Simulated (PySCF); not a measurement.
**SrN (quartet): changing the method**

Aim: see what other levels and later steps give for SrN (quartet).

Method: method and basis as typed in the scripts; program: PySCF 2.14.0.

## 1. The starting structure

SrN (quartet): 2 atoms, charge 0, spin multiplicity 4.

Bond lengths: Sr1–N2 2.365 Å.

## 2. Base script

Contents of input.py:

```python
from pyscf import gto, scf

mol = gto.M(
    atom='Sr 0 0 0; N 0 0 2.365',
    basis='crenbl',
    ecp={'Sr': 'crenbl', 'N': 'crenbl'},
    charge=0,
    spin=3,
    verbose=3,
)
mf = scf.UHF(mol)
mf.kernel()
mf.nuc_grad_method().kernel()
mf.dip_moment()
print('orbital energies (hartree):', [e[max(0, n-3):n+3].round(4) for e, n in zip(mf.mo_energy, mol.nelec)])
```

Started as:

```
$ OMP_NUM_THREADS=1 python input.py
```

Its log is not repeated here.

It gives: E(SCF) = -39.889332 Eh, ⟨S²⟩ = 3.773, μ = 4.68 D, gradient on the second atom -0.0491 Eh/bohr.

The bond length is a typed value, not an optimised one. The quartet is typed in the script; nothing here shows that it is the ground state.

## 3. MP2

Variant 1 changes step after the SCF: gradient → mp2.

Edit input.py of step 2 so:

```diff
@@ -1,2 +1,2 @@
-from pyscf import gto, scf
+from pyscf import gto, scf, mp
 
@@ -12,3 +12,3 @@
 mf.kernel()
-mf.nuc_grad_method().kernel()
+mp.MP2(mf).kernel()
 mf.dip_moment()
```

Started as:

```
$ OMP_NUM_THREADS=1 python input.py
```

The program printed:

```text
WARN: HOMO -0.1764505936054 >= LUMO -0.269735648872493

converged SCF energy = -39.8893319680695  <S^2> = 3.7734138  2S+1 = 4.0116898
E(UMP2) = -39.9771989786475  E_corr = -0.0878670105779505
E(SCS-UMP2) = -39.9753464895998  E_corr = -0.0860145215302247
Dipole moment(X, Y, Z, Debye): -0.00000,  0.00000, -4.68373
orbital energies (hartree): [array([-0.4143, -0.3667, -0.2045,  0.0121,  0.0121,  0.049 ]), array([-1.1041e+00, -6.8420e-01, -2.3730e-01,  4.0000e-04,  2.8100e-02,
        2.8100e-02])]
```

Wall time 0.96 s (1 thread of Arm Neoverse V1, shared host).

Result: E(SCF) = -39.889332 Eh (no change), E(MP2) − E(SCF) = -0.08787 Eh, ⟨S²⟩ = 3.773, μ = 4.68 D (of the SCF density).

## 4. Bp86 (UKS)

Variant 2 changes functional: none (Hartree–Fock) → bp86; SCF type: UHF → UKS; step after the SCF: gradient → analyze.

Edit input.py of step 2 so:

```diff
@@ -1,2 +1,2 @@
-from pyscf import gto, scf
+from pyscf import gto, dft
 
@@ -10,5 +10,5 @@
 )
-mf = scf.UHF(mol)
+mf = dft.UKS(mol, xc='bp86')
 mf.kernel()
-mf.nuc_grad_method().kernel()
+mf.mulliken_pop()
 mf.dip_moment()
```

Started as:

```
$ OMP_NUM_THREADS=1 python input.py
```

The program printed:

```text
converged SCF energy = -40.4407841302965  <S^2> = 3.7543797  2S+1 = 4.0021893
 ** Mulliken pop       alpha | beta **
pop of  0 Sr 4s       -0.81638 | -0.79632
pop of  0 Sr 5s        1.12632 | 1.10155
pop of  0 Sr 6s        0.68616 | 0.69436
pop of  0 Sr 7s        0.60041 | 0.31297
pop of  0 Sr 8s        0.35061 | 0.01837
pop of  0 Sr 4px      -0.03730 | -0.03723
pop of  0 Sr 4py      -0.03730 | -0.03723
pop of  0 Sr 4pz      -0.03919 | -0.03792
pop of  0 Sr 5px       0.57324 | 0.57265
pop of  0 Sr 5py       0.57324 | 0.57265
pop of  0 Sr 5pz       0.59654 | 0.58103
pop of  0 Sr 6px       0.45103 | 0.45119
pop of  0 Sr 6py       0.45103 | 0.45119
pop of  0 Sr 6pz       0.44036 | 0.44802
pop of  0 Sr 7px       0.03517 | 0.01513
pop of  0 Sr 7py       0.03517 | 0.01513
pop of  0 Sr 7pz       0.06993 | 0.00758
pop of  0 Sr 8px       0.00066 | -0.00184
pop of  0 Sr 8py       0.00066 | -0.00184
pop of  0 Sr 8pz       0.02355 | 0.02458
pop of  1 N 2s       -0.03091 | -0.02841
pop of  1 N 3s        0.51002 | 0.45679
pop of  1 N 4s        0.15177 | 0.13349
pop of  1 N 5s        0.36121 | 0.44219
pop of  1 N 2px       0.01584 | 0.00000
pop of  1 N 2py       0.01584 | 0.00000
pop of  1 N 2pz       0.01556 | 0.00922
pop of  1 N 3px       0.17785 | 0.00001
pop of  1 N 3py       0.17785 | 0.00001
pop of  1 N 3pz       0.17499 | 0.10447
pop of  1 N 4px       0.41321 | 0.00006
pop of  1 N 4py       0.41321 | 0.00006
pop of  1 N 4pz       0.40860 | 0.25478
pop of  1 N 5px       0.37031 | 0.00004
pop of  1 N 5py       0.37031 | 0.00004
pop of  1 N 5pz       0.37045 | 0.27323
In total             9.00000 | 6.00000
 ** Mulliken atomic charges   ( Nelec_alpha | Nelec_beta ) **
charge of  0Sr =      0.56208  (     5.08391      4.35402 )
charge of  1N =     -0.56208  (     3.91609      1.64598 )
Dipole moment(X, Y, Z, Debye):  0.00000,  0.00000, -2.72564
orbital energies (hartree): [array([-0.2325, -0.2012, -0.1305, -0.0518, -0.0518, -0.0247]), array([-0.852 , -0.5153, -0.1472, -0.1017, -0.1007, -0.1007])]
```

Run time: 1.8 s. Hardware: 1 thread of Arm Neoverse V1, shared host; peak memory 0.16 GiB.

Result: E(SCF) = -40.440784 Eh, ⟨S²⟩ = 3.754, μ = 2.73 D.

## 5. Population analysis

Variant 3 changes step after the SCF: gradient → analyze.

Edit input.py of step 2 so:

```diff
@@ -12,3 +12,3 @@
 mf.kernel()
-mf.nuc_grad_method().kernel()
+mf.mulliken_pop()
 mf.dip_moment()
```

Started as:

```
$ OMP_NUM_THREADS=1 python input.py
```

The program printed:

```text
converged SCF energy = -39.8893319680695  <S^2> = 3.7734138  2S+1 = 4.0116898
 ** Mulliken pop       alpha | beta **
pop of  0 Sr 4s       -0.77864 | -0.75228
pop of  0 Sr 5s        1.06857 | 1.03488
pop of  0 Sr 6s        0.70089 | 0.71179
pop of  0 Sr 7s        0.40983 | 0.14446
pop of  0 Sr 8s        0.43123 | -0.01893
pop of  0 Sr 4px      -0.03639 | -0.03650
pop of  0 Sr 4py      -0.03639 | -0.03650
pop of  0 Sr 4pz      -0.03871 | -0.03802
pop of  0 Sr 5px       0.57116 | 0.57282
pop of  0 Sr 5py       0.57116 | 0.57282
pop of  0 Sr 5pz       0.60139 | 0.59203
pop of  0 Sr 6px       0.45408 | 0.45476
pop of  0 Sr 6py       0.45408 | 0.45476
pop of  0 Sr 6pz       0.43587 | 0.44527
pop of  0 Sr 7px       0.02385 | 0.01014
pop of  0 Sr 7py       0.02385 | 0.01014
pop of  0 Sr 7pz       0.14836 | 0.00196
pop of  0 Sr 8px      -0.00023 | -0.00113
pop of  0 Sr 8py      -0.00023 | -0.00113
pop of  0 Sr 8pz       0.04437 | 0.01829
pop of  1 N 2s       -0.03070 | -0.02702
pop of  1 N 3s        0.49610 | 0.42932
pop of  1 N 4s        0.19255 | 0.12965
pop of  1 N 5s        0.33944 | 0.46787
pop of  1 N 2px       0.01454 | 0.00000
pop of  1 N 2py       0.01454 | 0.00000
pop of  1 N 2pz       0.01460 | 0.01064
pop of  1 N 3px       0.16313 | 0.00000
pop of  1 N 3py       0.16313 | 0.00000
pop of  1 N 3pz       0.16277 | 0.11997
pop of  1 N 4px       0.42469 | 0.00003
pop of  1 N 4py       0.42469 | 0.00003
pop of  1 N 4pz       0.41963 | 0.31216
pop of  1 N 5px       0.38518 | -0.00011
pop of  1 N 5py       0.38518 | -0.00011
pop of  1 N 5pz       0.38244 | 0.41795
In total             9.00000 | 6.00000
 ** Mulliken atomic charges   ( Nelec_alpha | Nelec_beta ) **
charge of  0Sr =      0.81228  (     5.04810      4.13962 )
charge of  1N =     -0.81228  (     3.95190      1.86038 )
Dipole moment(X, Y, Z, Debye): -0.00000,  0.00000, -4.68373
orbital energies (hartree): [array([-0.4143, -0.3667, -0.2045,  0.0121,  0.0121,  0.049 ]), array([-1.1041e+00, -6.8420e-01, -2.3730e-01,  4.0000e-04,  2.8100e-02,
        2.8100e-02])]
```

Run time: 0.8 s. Hardware: 1 thread of Arm Neoverse V1, shared host.

Outcome: E(SCF) = -39.889332 Eh (no change), ⟨S²⟩ = 3.773, μ = 4.68 D.

(Part 1 of 2 ends here.)
